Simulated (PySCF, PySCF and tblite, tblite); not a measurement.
# C4H11NOSi2: conformers and averaged spectra, part 2 of 3

PySCF and tblite. Atoms count from 0.

## 3. GFN2-xTB relaxation, conformer 3

What the job is given:

```
{"job": {"xc": "GFN2-xTB", "basis": "xTB", "kind": "relax"}, "charge": 0, "multiplicity": 1}
C      3.370100     0.923900    -0.959500
N      2.364300    -0.081500    -0.714400
C      1.619200    -0.062400     0.453100
O      1.710300     0.798800     1.317900
Si     0.292700    -1.428700     0.742300
C     -1.403900    -0.923100     0.171200
C     -2.068800     0.172400     0.576800
Si    -3.742500     0.684500     0.041600
H      4.102800     0.919300    -0.149200
H      3.845900     0.708200    -1.906600
H      2.872000     1.903200    -1.003800
H      2.225800    -0.823900    -1.386200
H      0.220500    -1.871500     2.163400
H      0.671500    -2.622300    -0.078200
H     -1.831300    -1.609000    -0.539000
H     -1.636500     0.862100     1.309500
H     -4.388300    -0.417900    -0.723300
H     -3.651300     1.870600    -0.834100
H     -4.582200     1.006500     1.227000
```

Standard output:

```text
step      E/eV     max force
  0    -668.27202    1.657
  1    -668.36371    0.853
  2    -668.40335    0.508
  3    -668.42117    0.303
  4    -668.43036    0.241
  5    -668.44131    0.288
  6    -668.44678    0.223
  7    -668.45108    0.179
  8    -668.45441    0.157
  9    -668.45720    0.156
 10    -668.45925    0.147
 11    -668.46097    0.105
 12    -668.46239    0.114
 13    -668.46323    0.072
 14    -668.46381    0.059
 15    -668.46428    0.056
 16    -668.46475    0.058
 17    -668.46511    0.043
 18    -668.46538    0.046
 19    -668.46564    0.041
 20    -668.46589    0.042
 21    -668.46612    0.037
 22    -668.46612    0.037
 23    -668.46623    0.033
 24    -668.46649    0.032
 25    -668.46659    0.036
 26    -668.46679    0.035
 27    -668.46696    0.038
 28    -668.46716    0.046
 29    -668.46739    0.045
 30    -668.46764    0.045
 31    -668.46794    0.042
 32    -668.46828    0.057
 33    -668.46869    0.053
 34    -668.46917    0.053
 35    -668.46969    0.048
 36    -668.47022    0.060
 37    -668.47078    0.072
 38    -668.47138    0.056
 39    -668.47199    0.057
 40    -668.47256    0.050
 41    -668.47308    0.052
 42    -668.47367    0.063
 43    -668.47443    0.075
 44    -668.47546    0.084
 45    -668.47662    0.079
 46    -668.47772    0.058
 47    -668.47857    0.098
 48    -668.47917    0.095
 49    -668.47989    0.070
 50    -668.48076    0.077
 51    -668.48209    0.076
 52    -668.48327    0.097
 53    -668.48545    0.110
 54    -668.48761    0.129
 55    -668.49015    0.130
 56    -668.48866    0.419
 57    -668.49407    0.118
 58    -668.49586    0.097
 59    -668.50073    0.093
 60    -668.50149    0.065
 61    -668.50277    0.054
 62    -668.50321    0.055
 63    -668.50427    0.080
 64    -668.50500    0.064
 65    -668.50563    0.053
 66    -668.50607    0.054
 67    -668.50652    0.055
 68    -668.50694    0.048
 69    -668.50730    0.043
 70    -668.50756    0.043
 71    -668.50795    0.047
 72    -668.50861    0.061
 73    -668.50953    0.061
 74    -668.51051    0.067
 75    -668.51132    0.061
 76    -668.51206    0.058
 77    -668.51293    0.074
 78    -668.51413    0.087
 79    -668.51576    0.127
 80    -668.51783    0.145
 81    -668.52053    0.137
 82    -668.52400    0.143
 83    -668.52730    0.138
 84    -668.52566    0.345
 85    -668.52878    0.144
 86    -668.53002    0.077
 87    -668.53064    0.080
 88    -668.53151    0.067
 89    -668.53238    0.057
 90    -668.53402    0.054
 91    -668.53429    0.051
 92    -668.53483    0.044
 93    -668.53534    0.069
 94    -668.53619    0.092
 95    -668.53706    0.077
 96    -668.53786    0.071
 97    -668.53841    0.108
 98    -668.53903    0.074
 99    -668.53981    0.062
100    -668.54109    0.046
101    -668.54138    0.042
102    -668.54172    0.033
103    -668.54204    0.034
104    -668.54245    0.036
105    -668.54278    0.039
106    -668.54305    0.042
107    -668.54335    0.040
108    -668.54373    0.035
109    -668.54408    0.033
110    -668.54429    0.026
111    -668.54441    0.024
112    -668.54453    0.026
113    -668.54472    0.025
114    -668.54491    0.031
115    -668.54508    0.027
116    -668.54521    0.023
117    -668.54530    0.019
118    -668.54538    0.018
119    -668.54547    0.022
120    -668.54557    0.022
121    -668.54570    0.022
122    -668.54584    0.026
123    -668.54599    0.026
124    -668.54613    0.024
125    -668.54625    0.024
126    -668.54634    0.018
127    -668.54640    0.013
128    -668.54644    0.013
129    -668.54647    0.012
130    -668.54651    0.015
131    -668.54654    0.014
132    -668.54657    0.013
133    -668.54660    0.014
134    -668.54663    0.012
135    -668.54666    0.011
136    -668.54668    0.010
137    -668.54671    0.009
138    -668.54673    0.009
139    -668.54674    0.009
140    -668.54676    0.009
141    -668.54678    0.009
142    -668.54680    0.013
143    -668.54682    0.013
144    -668.54684    0.010
145    -668.54686    0.010
146    -668.54688    0.013
147    -668.54691    0.014
148    -668.54694    0.019
149    -668.54700    0.025
150    -668.54706    0.023
151    -668.54713    0.018
152    -668.54719    0.021
153    -668.54725    0.033
154    -668.54735    0.045
155    -668.54750    0.049
156    -668.54766    0.037
157    -668.54779    0.018
158    -668.54787    0.017
159    -668.54793    0.024
160    -668.54801    0.027
161    -668.54808    0.021
162    -668.54814    0.018
163    -668.54820    0.019
164    -668.54825    0.020
165    -668.54831    0.022
166    -668.54838    0.019
167    -668.54843    0.019
168    -668.54848    0.015
169    -668.54852    0.012
170    -668.54855    0.010
171    -668.54857    0.010
172    -668.54859    0.012
173    -668.54860    0.012
174    -668.54863    0.015
175    -668.54866    0.016
176    -668.54870    0.013
177    -668.54873    0.013
178    -668.54876    0.015
179    -668.54880    0.021
180    -668.54884    0.021
181    -668.54890    0.020
182    -668.54894    0.016
183    -668.54898    0.011
184    -668.54900    0.011
185    -668.54902    0.012
186    -668.54905    0.012
187    -668.54907    0.012
188    -668.54909    0.011
189    -668.54910    0.010
190    -668.54912    0.012
191    -668.54915    0.016
192    -668.54918    0.015
193    -668.54921    0.010
194    -668.54922    0.010
195    -668.54924    0.012
196    -668.54926    0.017
197    -668.54927    0.016
198    -668.54929    0.008
199    -668.54930    0.008
200    -668.54931    0.011
201    -668.54933    0.018
202    -668.54934    0.018
203    -668.54936    0.012
204    -668.54937    0.006
205    -668.54938    0.007
206    -668.54940    0.010
207    -668.54941    0.009
208    -668.54943    0.008
209    -668.54944    0.008
210    -668.54945    0.008
211    -668.54946    0.007
212    -668.54947    0.008
213    -668.54947    0.007
214    -668.54948    0.007
215    -668.54949    0.008
216    -668.54950    0.007
217    -668.54950    0.008
218    -668.54952    0.008
219    -668.54953    0.009
220    -668.54954    0.008
221    -668.54955    0.008
222    -668.54956    0.007
223    -668.54957    0.007
224    -668.54958    0.009
225    -668.54959    0.009
226    -668.54961    0.011
227    -668.54962    0.012
228    -668.54963    0.009
229    -668.54964    0.005
230    -668.54964    0.006
231    -668.54965    0.006
232    -668.54965    0.006
233    -668.54966    0.003
```

Gain 0.278 eV; displacement 0.48 Å root mean square.

GFN2-xTB relaxation, conformer 4:

What the job is given:

```
{"job": {"xc": "GFN2-xTB", "basis": "xTB", "kind": "relax"}, "charge": 0, "multiplicity": 1}
C     -3.822300    -0.390800     0.902200
N     -2.689500     0.307200     0.360200
C     -1.741300    -0.367300    -0.395600
O     -1.808000    -1.546000    -0.694500
Si    -0.236100     0.600400    -1.068100
C      1.372200    -0.149500    -0.566100
C      2.550200     0.500700    -0.444900
Si     4.155900    -0.251300     0.066600
H     -4.372200    -0.874400     0.089700
H     -3.496500    -1.147500     1.618500
H     -4.477400     0.334600     1.405800
H     -2.565100     1.283300     0.581000
H     -0.288400     1.998900    -0.537900
H     -0.266600     0.717700    -2.561800
H      1.285500    -1.205200    -0.362400
H      2.629300     1.562100    -0.632400
H      4.002200    -0.920400     1.382400
H      5.175200     0.803900     0.171300
H      4.583100    -1.247200    -0.943500
```

Standard output:

```text
step      E/eV     max force
  0    -668.25707    1.684
  1    -668.34910    1.074
  2    -668.39158    0.520
  3    -668.41404    0.388
  4    -668.42496    0.338
  5    -668.43709    0.256
  6    -668.44157    0.262
  7    -668.44430    0.128
  8    -668.44634    0.131
  9    -668.44839    0.106
 10    -668.44995    0.090
 11    -668.45153    0.092
 12    -668.45254    0.077
 13    -668.45303    0.044
 14    -668.45331    0.035
 15    -668.45331    0.035
 16    -668.45346    0.034
 17    -668.45391    0.041
 18    -668.45407    0.042
 19    -668.45447    0.048
 20    -668.45472    0.057
 21    -668.45491    0.031
 22    -668.45510    0.035
 23    -668.45533    0.044
 24    -668.45560    0.041
 25    -668.45584    0.047
 26    -668.45604    0.038
 27    -668.45622    0.031
 28    -668.45641    0.044
 29    -668.45664    0.058
 30    -668.45685    0.047
 31    -668.45699    0.020
 32    -668.45709    0.020
 33    -668.45721    0.037
 34    -668.45740    0.058
 35    -668.45768    0.061
 36    -668.45798    0.040
 37    -668.45824    0.037
 38    -668.45846    0.035
 39    -668.45868    0.049
 40    -668.45893    0.042
 41    -668.45917    0.038
 42    -668.45941    0.040
 43    -668.45973    0.049
 44    -668.46021    0.064
 45    -668.46080    0.066
 46    -668.46137    0.059
 47    -668.46180    0.047
 48    -668.46220    0.058
 49    -668.46272    0.061
 50    -668.46344    0.050
 51    -668.46434    0.058
 52    -668.46528    0.067
 53    -668.46594    0.160
 54    -668.46679    0.179
 55    -668.46929    0.071
 56    -668.47071    0.053
 57    -668.47263    0.059
 58    -668.47318    0.062
 59    -668.47458    0.070
 60    -668.47567    0.078
 61    -668.47731    0.101
 62    -668.47899    0.146
 63    -668.48151    0.146
 64    -668.48449    0.127
 65    -668.48973    0.158
 66    -668.49151    0.104
 67    -668.49555    0.164
 68    -668.49808    0.102
 69    -668.49960    0.112
 70    -668.50086    0.074
 71    -668.50175    0.070
 72    -668.50263    0.082
 73    -668.50387    0.112
 74    -668.50535    0.123
 75    -668.50658    0.110
 76    -668.50733    0.055
 77    -668.50765    0.075
 78    -668.50803    0.053
 79    -668.50835    0.033
 80    -668.50885    0.048
 81    -668.50913    0.056
 82    -668.50946    0.046
 83    -668.50967    0.027
 84    -668.50982    0.026
 85    -668.50993    0.024
 86    -668.51005    0.028
 87    -668.51017    0.032
 88    -668.51029    0.032
 89    -668.51042    0.029
 90    -668.51059    0.036
 91    -668.51077    0.031
 92    -668.51090    0.023
 93    -668.51098    0.023
 94    -668.51105    0.021
 95    -668.51112    0.019
 96    -668.51120    0.012
 97    -668.51125    0.017
 98    -668.51128    0.017
 99    -668.51132    0.014
100    -668.51136    0.014
101    -668.51140    0.015
102    -668.51145    0.014
103    -668.51148    0.015
104    -668.51152    0.015
105    -668.51157    0.013
106    -668.51165    0.017
107    -668.51175    0.021
108    -668.51185    0.022
109    -668.51193    0.025
110    -668.51202    0.027
111    -668.51211    0.025
112    -668.51221    0.028
113    -668.51231    0.028
114    -668.51241    0.027
115    -668.51253    0.028
116    -668.51270    0.028
117    -668.51291    0.032
118    -668.51310    0.033
119    -668.51323    0.027
120    -668.51335    0.029
121    -668.51349    0.032
122    -668.51374    0.033
123    -668.51395    0.037
124    -668.51420    0.040
125    -668.51441    0.029
126    -668.51456    0.020
127    -668.51466    0.020
128    -668.51474    0.029
129    -668.51483    0.023
130    -668.51495    0.022
131    -668.51508    0.029
132    -668.51523    0.036
133    -668.51544    0.036
134    -668.51568    0.040
135    -668.51595    0.040
136    -668.51626    0.056
137    -668.51475    0.181
138    -668.51673    0.057
139    -668.51696    0.049
140    -668.51756    0.039
141    -668.51773    0.036
142    -668.51825    0.035
143    -668.51852    0.034
144    -668.51879    0.035
145    -668.51893    0.032
146    -668.51916    0.033
147    -668.51932    0.032
148    -668.51946    0.025
149    -668.51958    0.033
150    -668.51971    0.030
151    -668.51985    0.033
152    -668.51995    0.025
153    -668.52002    0.016
154    -668.52007    0.017
155    -668.52012    0.020
156    -668.52016    0.025
157    -668.52021    0.017
158    -668.52025    0.013
159    -668.52029    0.016
160    -668.52033    0.015
161    -668.52037    0.019
162    -668.52042    0.019
163    -668.52047    0.021
164    -668.52052    0.019
165    -668.52058    0.018
166    -668.52066    0.020
167    -668.52076    0.030
168    -668.52089    0.029
169    -668.52100    0.025
170    -668.52107    0.021
171    -668.52115    0.027
172    -668.52124    0.035
173    -668.52140    0.036
174    -668.52153    0.028
175    -668.52164    0.021
176    -668.52174    0.030
177    -668.52185    0.034
178    -668.52195    0.026
179    -668.52204    0.027
180    -668.52212    0.026
181    -668.52223    0.023
182    -668.52235    0.027
183    -668.52248    0.028
184    -668.52262    0.031
185    -668.52280    0.031
186    -668.52296    0.032
187    -668.52312    0.028
188    -668.52329    0.026
189    -668.52348    0.042
190    -668.52367    0.050
191    -668.52388    0.047
192    -668.52410    0.037
193    -668.52434    0.036
194    -668.52446    0.038
195    -668.52460    0.028
196    -668.52478    0.043
197    -668.52502    0.047
198    -668.52530    0.066
199    -668.52557    0.065
200    -668.52575    0.064
201    -668.52599    0.045
202    -668.52616    0.027
203    -668.52632    0.035
204    -668.52642    0.034
205    -668.52655    0.029
206    -668.52664    0.025
207    -668.52672    0.024
208    -668.52680    0.030
209    -668.52687    0.027
210    -668.52694    0.022
211    -668.52700    0.016
212    -668.52707    0.022
213    -668.52713    0.021
214    -668.52721    0.019
215    -668.52729    0.018
216    -668.52737    0.025
217    -668.52743    0.023
218    -668.52748    0.014
219    -668.52752    0.016
220    -668.52756    0.021
221    -668.52762    0.025
222    -668.52770    0.023
223    -668.52778    0.021
224    -668.52785    0.028
225    -668.52790    0.021
226    -668.52797    0.021
227    -668.52807    0.024
228    -668.52818    0.030
229    -668.52830    0.027
230    -668.52842    0.026
231    -668.52855    0.034
232    -668.52870    0.029
233    -668.52893    0.034
234    -668.52914    0.035
235    -668.52933    0.039
236    -668.52951    0.030
237    -668.52967    0.037
238    -668.52975    0.046
239    -668.52995    0.023
240    -668.53009    0.021
241    -668.53020    0.026
242    -668.53035    0.027
243    -668.53048    0.031
244    -668.53062    0.030
245    -668.53070    0.018
246    -668.53078    0.017
247    -668.53083    0.022
248    -668.53088    0.013
249    -668.53092    0.012
250    -668.53095    0.010
251    -668.53096    0.006
252    -668.53096    0.005
253    -668.53096    0.006
254    -668.53097    0.006
255    -668.53098    0.006
256    -668.53098    0.005
257    -668.53099    0.004
258    -668.53099    0.005
259    -668.53099    0.004
```

Gain 0.274 eV; displacement 0.59 Å root mean square.

## 4. Shieldings, conformer 1: PBE0/pcSseg-1

What the job is given:

```
{"job": {"xc": "PBE0", "basis": "pcSseg-1", "kind": "nmr", "pop": true}, "charge": 0, "multiplicity": 1}
C      2.760514     1.206983    -0.873257
N      1.701108     0.356259    -0.384695
C      1.914287    -0.873537     0.133215
O      3.027992    -1.361790     0.219439
Si     0.369508    -1.831801     0.771422
C     -1.149354    -0.931231     0.109427
C     -1.850935    -0.007623     0.768626
Si    -3.339260     0.927370     0.093965
H      3.696345     0.667559    -0.734395
H      2.623003     1.428131    -1.933696
H      2.794910     2.143507    -0.312944
H      0.756889     0.707164    -0.430215
H      0.395884    -1.793719     2.235967
H      0.435797    -3.202862     0.267886
H     -1.462071    -1.169279    -0.902955
H     -1.548269     0.225837     1.784556
H     -3.561871     0.532367    -1.298058
H     -3.058173     2.365773     0.161365
H     -4.516108     0.620143     0.908980
```

Standard output:

```text
coarse grid: 16560 points
cycle   1  E = -867.1475647539  dE =  8.144e-01  |g| = 8.457e-01  |ddm| = 3.875e+00
cycle   2  E = -866.4449978758  dE =  7.026e-01  |g| = 1.994e+00  |ddm| = 2.453e+00
cycle   3  E = -867.2836340780  dE = -8.386e-01  |g| = 2.290e-01  |ddm| = 2.001e+00
cycle   4  E = -867.2938674787  dE = -1.023e-02  |g| = 1.126e-01  |ddm| = 2.970e-01
cycle   5  E = -867.2968665784  dE = -2.999e-03  |g| = 2.228e-02  |ddm| = 9.917e-02
cycle   6  E = -867.2969580157  dE = -9.144e-05  |g| = 9.087e-03  |ddm| = 2.016e-02
cycle   7  E = -867.2969757656  dE = -1.775e-05  |g| = 1.692e-03  |ddm| = 7.112e-03
cycle   8  E = -867.2969764285  dE = -6.629e-07  |g| = 6.995e-04  |ddm| = 2.488e-03
final grid: 149976 points
cycle   9  E = -867.3518165503  dE = -1.422e-05  |g| = 1.210e-02  |ddm| = 2.396e-02
cycle  10  E = -867.3517309535  dE =  8.560e-05  |g| = 2.410e-02  |ddm| = 2.529e-02
cycle  11  E = -867.3518452587  dE = -1.143e-04  |g| = 2.610e-03  |ddm| = 1.834e-02
cycle  12  E = -867.3518467464  dE = -1.488e-06  |g| = 2.503e-04  |ddm| = 2.055e-03
cycle  13  E = -867.3518467595  dE = -1.314e-08  |g| = 1.154e-04  |ddm| = 3.718e-04
cycle  14  E = -867.3518467627  dE = -3.192e-09  |g| = 3.895e-05  |ddm| = 1.248e-04
cycle  15  E = -867.3518467630  dE = -3.290e-10  |g| = 1.532e-05  |ddm| = 4.292e-05
converged SCF energy = -867.3518467630

GIAO shielding tensors (ppm)
atom      isotropic    diamagn.    paramagn.     s11        s22        s33       span
  0 C      162.629     242.401     -79.772    129.722    171.268    186.898     57.175
  1 N      122.916     331.083    -208.166     -1.297    172.044    198.003    199.300
  2 C        8.606     251.397    -242.792    -77.008      4.497     98.327    175.335
  3 O     -136.390     398.100    -534.490   -560.019   -218.258    369.107    929.125
  4 Si     411.538     882.134    -470.596    371.282    400.983    462.349     91.067
  5 C       28.374     262.968    -234.594   -100.827     15.968    169.981    270.808
  6 C       29.313     259.474    -230.161    -95.247     11.312    171.874    267.122
  7 Si     419.672     880.158    -460.486    370.993    422.370    465.652     94.659
  8 H       27.082      28.481      -1.399     22.614     27.351     31.279      8.665
  9 H       29.420      28.324       1.096     23.800     27.845     36.616     12.816
 10 H       29.431      28.429       1.003     23.791     27.868     36.635     12.844
 11 H       26.307      40.733     -14.426     18.261     28.554     32.105     13.844
 12 H       27.357      30.104      -2.748     24.585     26.093     31.392      6.808
 13 H       27.297      29.385      -2.087     24.241     25.681     31.969      7.729
 14 H       24.429      34.904     -10.475     19.993     25.135     28.159      8.165
 15 H       24.600      34.145      -9.544     20.548     24.476     28.777      8.229
 16 H       27.655      29.226      -1.571     24.815     26.678     31.474      6.659
 17 H       27.374      29.144      -1.770     24.508     25.737     31.876      7.368
 18 H       27.365      27.870      -0.505     24.445     25.413     32.237      7.791
```

Wall time 37 s (1 thread of Arm Neoverse V1, shared host); peak memory 1 GiB.

In short: HOMO -6.77 eV, LUMO -1.19 eV; dipole 3.74 D.

(Part 2 of 3 ends here.)
